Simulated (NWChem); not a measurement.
**C2H4CuFO, step by step**

We compute the energy (singlet C2H4CuFO, BLYP-D2/def2-SVPD), then the energy (singlet CuH2OF, BLYP-D2/def2-SVPD), then the energy (singlet C2H2, BLYP-D2/def2-SVPD), then the energy (singlet CuH2OF, BLYP-D2/def2-SVPD), then a single-point energy (singlet C2H2, BLYP-D2/def2-SVPD) of C2H4CuFO and its partners. 

The calculation is run with NWChem 7.3.0.

## (1) The structure to begin with

C2H4CuFO: 9 atoms, total charge 0, spin state singlet. The two molecules were placed rigidly side by side, at 0.85 times their contact distance; the pair isn't optimised.

Bond lengths: O1–Cu2 1.925 Å, Cu2–F3 1.755 Å, C6–C7 1.197 Å, O1–H4 0.963 Å, O1–H5 0.963 Å, C6–H8 1.065 Å, C7–H9 1.065 Å. Angles: O1–Cu2–F3 180.0°, Cu2–O1–H4 114.2°, Cu2–O1–H5 114.2°, C6–C7–H9 180.0°, C7–C6–H8 180.0°, H4–O1–H5 107.1°.

## (2) The energy at BLYP-D2/def2-SVPD (run 1)

job.nw

```
start job
memory stack 880 mb heap 220 mb global 1100 mb

geometry noautosym nocenter noautoz
   O    -0.792580    0.270060   -0.503780
   Cu    0.729520   -0.551040    0.341620
   F     2.116620   -1.300640    1.111620
   H    -1.478080    0.555360    0.109120
   H    -0.575480    1.026260   -1.058580
   C     1.296180   -1.381270   -2.109460
   C     1.578230   -0.395400   -2.726990
   H     1.045320   -2.258200   -1.560100
   H     1.829080    0.481530   -3.276350
end

basis spherical bse
   O library def2-SVPD
   Cu library def2-SVPD
   F library def2-SVPD
   H library def2-SVPD
   C library def2-SVPD
end

dft
   xc becke88 lyp
   disp vdw 2
   grid fine
   convergence energy 1e-08
   iterations 100
   mulliken
   noprint "final vectors analysis"
end

task dft
```

The run is started by

```console
$ nwchem job.nw > job.out
```

The program printed, shortened:

```text
[...]
          Wavefunction type:  closed shell.
          No. of atoms     :     9
          No. of electrons :    62
[...]
          Charge           :     0
          Spin multiplicity:     1
[...]
          AO basis - number of functions:   152
[...]
              XC Information
              --------------
                    Becke 1988 Exchange Functional  1.000
              Lee-Yang-Parr Correlation Functional  1.000
[...]
 d= 0,ls=0.0,diis     1  -1893.4669424759 -2.21D+03  3.90D-01  3.22D+00     5.1
[...]
 d= 0,ls=0.5,diis    51  -1893.8088829265 -8.39D-09  1.33D-06  1.74D-08   211.0
         Total DFT energy =    -1893.808882932399
      One electron energy =    -3262.832586681659
           Coulomb energy =     1151.798530139683
    Exchange-Corr. energy =      -98.419490806548
 Nuclear repulsion energy =      315.652724637285
    Dispersion correction =       -0.008060221160
[...]
      Total Density - Mulliken Population Analysis
     ---------------------------------------------
    Atom       Charge   Shell Charges
 -----------   ------   -------------------------------------------------------
    1 O    8     8.16   1.99  1.09  0.53  0.03  2.92  1.47  0.09  0.01  0.02
    2 Cu  29    28.56   2.00  2.00  2.00  0.68  0.06  6.00  6.01  0.21  0.03  7.77  1.81  0.00
    3 F    9     9.66   1.99  1.13  0.79  0.04  3.32  2.02  0.34  0.00  0.02
    4 H    1     0.86   0.71  0.06  0.07  0.02
    5 H    1     0.83   0.70  0.04  0.06  0.03
    6 C    6     5.42   1.98  0.96  0.63 -0.14  2.06 -0.11  0.02  0.02
    7 C    6     5.83   1.98  0.95  0.97 -0.03  2.07 -0.10  0.02 -0.03
    8 H    1     1.34   0.75  0.56  0.03  0.00
    9 H    1     1.34   0.76  0.52  0.03  0.03
[...]
```

It took 3.6 min on 1 thread of AMD EPYC 9R14 (Zen 4), shared host; peak memory 0.12 GiB.

## (3) CuH2OF: a single-point energy at BLYP-D2/def2-SVPD (run 2)

m1.nw

```
start m1
title "CuFH2O"
memory 2200 mb

geometry units angstroms noautosym nocenter noautoz
  O     -0.792580     0.270060    -0.503780
  Cu     0.729520    -0.551040     0.341620
  F      2.116620    -1.300640     1.111620
  H     -1.478080     0.555360     0.109120
  H     -0.575480     1.026260    -1.058580
end

basis spherical bse
  * library def2-SVPD
end

dft
  xc becke88 lyp
  disp vdw 2
  grid fine
  convergence energy 1e-08
  maxiter 100
  mulliken
  print low
end

task dft energy
```

The run is started by

```console
$ nwchem m1.nw > m1.out
```

The program printed, shortened:

```text
[...]
 d= 0,ls=0.0,diis     1  -1816.2674499416 -1.99D+03  1.35D-01  2.79D+00     1.7
[...]
 d= 0,ls=0.0,diis    13  -1816.5567470038 -2.56D-09  3.65D-07  2.84D-09    15.5
         Total DFT energy =    -1816.556747003772
      One electron energy =    -2882.457350262500
           Coulomb energy =      976.218493168823
    Exchange-Corr. energy =      -86.955309664876
 Nuclear repulsion energy =      176.639371430191
    Dispersion correction =       -0.001951675410
[...]
      Total Density - Mulliken Population Analysis
     ---------------------------------------------
    Atom       Charge   Shell Charges
 -----------   ------   -------------------------------------------------------
    1 O    8     8.17   1.99  1.09  0.53  0.06  2.92  1.49  0.05  0.01  0.03
    2 Cu  29    28.48   2.00  2.00  2.00  0.68  0.06  6.00  6.01  0.16 -0.01  7.77  1.81  0.00
    3 F    9     9.66   1.99  1.14  0.79  0.04  3.31  2.02  0.34  0.00  0.02
    4 H    1     0.85   0.70  0.03  0.07  0.04
    5 H    1     0.85   0.70  0.03  0.07  0.04
[...]
```

Run time: 16 s. Hardware: 1 thread of AMD EPYC 9R14 (Zen 4), shared host; peak memory 0.12 GiB.

## (4) C2H2: a single-point energy at BLYP-D2/def2-SVPD (run 3)

run.nw

```
START run
TITLE "C2H2"
memory 2200 mb
GEOMETRY units bohr noautosym nocenter noautoz
 C    2.44942521  -2.61022200  -3.98630167
 C    2.98242246  -0.74719771  -5.15326424
 H    1.97536851  -4.26737953  -2.94816173
 H    3.45646026   0.90995982  -6.19140419
END
BASIS spherical bse
 * library def2-SVPD
END
DFT
 xc becke88 lyp
 disp vdw 2
 grid fine
 convergence energy 1e-08
 maxiter 100
 mulliken
 noprint "final vectors analysis"
END
TASK dft energy
```

The run is started by

```console
$ nwchem run.nw > run.out
```

The program printed, shortened:

```text
[...]
          Wavefunction type:  closed shell.
          No. of atoms     :     4
          No. of electrons :    14
[...]
          Charge           :     0
          Spin multiplicity:     1
[...]
          AO basis - number of functions:    56
[...]
              XC Information
              --------------
                    Becke 1988 Exchange Functional  1.000
              Lee-Yang-Parr Correlation Functional  1.000
[...]
 d= 0,ls=0.0,diis     1    -77.2173265011 -1.02D+02  4.18D-02  2.28D-01     0.3
[...]
 d= 0,ls=0.0,diis     7    -77.2435911837  3.63D-09  1.82D-06  3.33D-08     1.5
         Total DFT energy =      -77.243591183673
      One electron energy =     -151.936403098881
           Coulomb energy =       61.295860834268
    Exchange-Corr. energy =      -11.447884592664
 Nuclear repulsion energy =       24.845475816263
    Dispersion correction =       -0.000640142658
[...]
      Total Density - Mulliken Population Analysis
     ---------------------------------------------
    Atom       Charge   Shell Charges
 -----------   ------   -------------------------------------------------------
    1 C    6     5.61   1.98  0.95  0.86 -0.06  2.06 -0.20  0.02 -0.00
    2 C    6     5.61   1.98  0.95  0.86 -0.06  2.06 -0.20  0.02 -0.00
    3 H    1     1.39   0.76  0.51  0.03  0.09
    4 H    1     1.39   0.76  0.51  0.03  0.09
[...]
```

Wall time 2 s (1 thread of AMD EPYC 9R14 (Zen 4), shared host); peak memory 0.11 GiB.

## (5) CuH2OF among ghost functions: a single-point energy at BLYP-D2/def2-SVPD (with ghost functions) (run 4)

cufh2o.nw

```
start cufh2o
title "CuFH2O BLYP"
memory stack 880 mb heap 220 mb global 1100 mb
geometry noautosym nocenter noautoz
  O    -0.792580    0.270060   -0.503780
  Cu    0.729520   -0.551040    0.341620
  F     2.116620   -1.300640    1.111620
  H    -1.478080    0.555360    0.109120
  H    -0.575480    1.026260   -1.058580
  bqC      1.296180    -1.381270    -2.109460
  bqC      1.578230    -0.395400    -2.726990
  bqH      1.045320    -2.258200    -1.560100
  bqH      1.829080     0.481530    -3.276350
end
basis spherical bse
  O library def2-SVPD
  Cu library def2-SVPD
  F library def2-SVPD
  H library def2-SVPD
  bqC library C def2-SVPD
  bqH library H def2-SVPD
end
dft
  xc becke88 lyp
  disp vdw 2
  grid fine
  convergence energy 1e-08
  iterations 100
  mulliken
  print low
end
task dft
```

The run is started by

```console
$ nwchem cufh2o.nw > cufh2o.out
```

The program printed, shortened:

```text
[...]
 d= 0,ls=0.0,diis     1  -1816.2700643572 -1.99D+03  1.23D-01  2.83D+00     4.9
[...]
 d= 0,ls=0.0,diis    13  -1816.5630819891 -2.81D-09  3.39D-07  5.44D-09    52.7
         Total DFT energy =    -1816.563081989117
      One electron energy =    -2882.267241178467
           Coulomb energy =      976.012364346735
    Exchange-Corr. energy =      -86.945624912165
 Nuclear repulsion energy =      176.639371430191
    Dispersion correction =       -0.001951675410
[...]
      Total Density - Mulliken Population Analysis
     ---------------------------------------------
    Atom       Charge   Shell Charges
 -----------   ------   -------------------------------------------------------
    1 O    8     8.16   1.99  1.09  0.53  0.05  2.92  1.47  0.07  0.01  0.02
    2 Cu  29    28.48   2.00  2.00  2.00  0.71  0.05  6.00  6.01  0.17 -0.02  7.76  1.80  0.00
    3 F    9     9.65   1.99  1.14  0.79  0.04  3.31  2.02  0.34  0.00  0.02
    4 H    1     0.85   0.71  0.06  0.07  0.02
    5 H    1     0.83   0.70  0.04  0.06  0.02
    6 X    0    -0.04  -0.00  0.00 -0.08  0.00  0.00  0.01  0.00  0.03
    7 X    0     0.10   0.00 -0.00  0.05  0.02 -0.00  0.02 -0.00  0.01
    8 X    0    -0.04  -0.00 -0.02  0.00 -0.03
    9 X    0    -0.00   0.00 -0.00 -0.00 -0.00
[...]
```

It took 53 s on 1 thread of AMD EPYC 9R14 (Zen 4), shared host; peak memory 0.12 GiB.

## (6) C2H2 among ghost functions: a single-point energy at BLYP-D2/def2-SVPD (with ghost functions) (run 5)

sp.nw

```
start sp
title "C2H2"
memory stack 880 mb heap 220 mb global 1100 mb
charge 0

geometry noautosym nocenter noautoz
   C      1.296180    -1.381270    -2.109460
   C      1.578230    -0.395400    -2.726990
   H      1.045320    -2.258200    -1.560100
   H      1.829080     0.481530    -3.276350
   bqO     -0.792580     0.270060    -0.503780
   bqCu     0.729520    -0.551040     0.341620
   bqF      2.116620    -1.300640     1.111620
   bqH     -1.478080     0.555360     0.109120
   bqH     -0.575480     1.026260    -1.058580
end

basis spherical bse
   C library def2-SVPD
   H library def2-SVPD
   bqO library O def2-SVPD
   bqCu library Cu def2-SVPD
   bqF library F def2-SVPD
   bqH library H def2-SVPD
end

dft
   xc becke88 lyp
   disp vdw 2
   grid fine
   convergence energy 1e-08
   maxiter 100
   mulliken
   noprint "final vectors analysis"
end

task dft energy
```

The run is started by

```console
$ nwchem sp.nw > sp.out
```

The program printed, shortened:

```text
[...]
          Wavefunction type:  closed shell.
          No. of atoms     :     9
          No. of electrons :    14
[...]
          Charge           :     0
          Spin multiplicity:     1
[...]
          AO basis - number of functions:   152
[...]
              XC Information
              --------------
                    Becke 1988 Exchange Functional  1.000
              Lee-Yang-Parr Correlation Functional  1.000
[...]
 d= 0,ls=0.0,diis     1    -77.2181970812 -1.02D+02  1.54D-02  2.31D-01     4.1
[...]
 d= 0,ls=0.0,diis     8    -77.2447831852 -5.54D-11  2.98D-07  9.30D-10    29.5
         Total DFT energy =      -77.244783185247
      One electron energy =     -151.906646646847
           Coulomb energy =       61.261207478270
    Exchange-Corr. energy =      -11.444181433061
 Nuclear repulsion energy =       24.845477558684
    Dispersion correction =       -0.000640142294
[...]
      Total Density - Mulliken Population Analysis
     ---------------------------------------------
    Atom       Charge   Shell Charges
 -----------   ------   -------------------------------------------------------
    1 C    6     5.40   1.98  0.96  0.71 -0.15  2.06 -0.15  0.02 -0.02
    2 C    6     5.71   1.98  0.95  0.93 -0.05  2.06 -0.14  0.02 -0.04
    3 H    1     1.46   0.76  0.63  0.03  0.04
    4 H    1     1.35   0.76  0.53  0.03  0.04
    5 X    0     0.02  -0.00  0.00  0.00 -0.00  0.00 -0.00  0.02  0.00 -0.00
    6 X    0     0.06   0.00  0.00 -0.00 -0.00  0.03  0.00 -0.00 -0.00  0.03 -0.00  0.00 -0.00
    7 X    0     0.00   0.00 -0.00  0.00 -0.00  0.00 -0.00  0.00 -0.00 -0.00
    8 X    0     0.00  -0.00  0.00 -0.00 -0.00
    9 X    0    -0.01   0.00 -0.01  0.00 -0.00
[...]
```

Run time: 30 s. Hardware: 1 thread of AMD EPYC 9R14 (Zen 4), shared host; peak memory 0.12 GiB.

## (7) What came out

| quantity | value |
| --- | --- |
| run 1, BLYP-D2/def2-SVPD: total energy | -1893.80888 Eh |
| run 1, BLYP-D2/def2-SVPD: dipole moment | 7.47 D |
| run 1, BLYP-D2/def2-SVPD: dispersion energy | -21.16 kJ/mol |
| CuH2OF: total energy | -1816.55675 Eh |
| CuH2OF: dispersion energy | -5.12 kJ/mol |
| C2H2: total energy | -77.24359 Eh |
| C2H2: dipole moment | 0.00 D |
| C2H2: dispersion energy | -1.68 kJ/mol |
| CuH2OF among ghost functions: total energy | -1816.56308 Eh |
| CuH2OF among ghost functions: dispersion energy | -5.12 kJ/mol |
| C2H2 among ghost functions: total energy | -77.24478 Eh |
| C2H2 among ghost functions: dipole moment | 0.03 D |
| C2H2 among ghost functions: dispersion energy | -1.68 kJ/mol |
| interaction energy of the rigid parts CuH2OF and C2H2 (parts in their own basis; closest atoms 2.58 Å apart) | -0.233 eV |
| interaction energy of the rigid parts CuH2OF and C2H2 (parts in the whole basis, counterpoise; closest atoms 2.58 Å apart) | -0.028 eV |

What this shows: The interaction energy of the rigid parts CuH2OF and C2H2 (parts in their own basis; closest atoms 2.58 Å apart) is −0.23 eV (−22.4 kJ/mol): the parts attract. Without counterpoise this holds the superposition error of the basis. The interaction energy of the rigid parts CuH2OF and C2H2 (parts in the whole basis, counterpoise; closest atoms 2.58 Å apart) is −0.03 eV (−0.6 kcal/mol): the parts attract. The basis-set superposition error is 19.8 kJ/mol. Mulliken charges (run 1, BLYP-D2/def2-SVPD) run from -0.66 on F3 to +0.58 on C6; in a basis this large or diffuse they mean little. Mulliken charges (CuH2OF) run from -0.66 on F3 to +0.52 on Cu2; in a basis this large or diffuse they mean little. Mulliken charges (C2H2) run from -0.39 on H3 to +0.39 on C1; in a basis this large or diffuse they mean little.
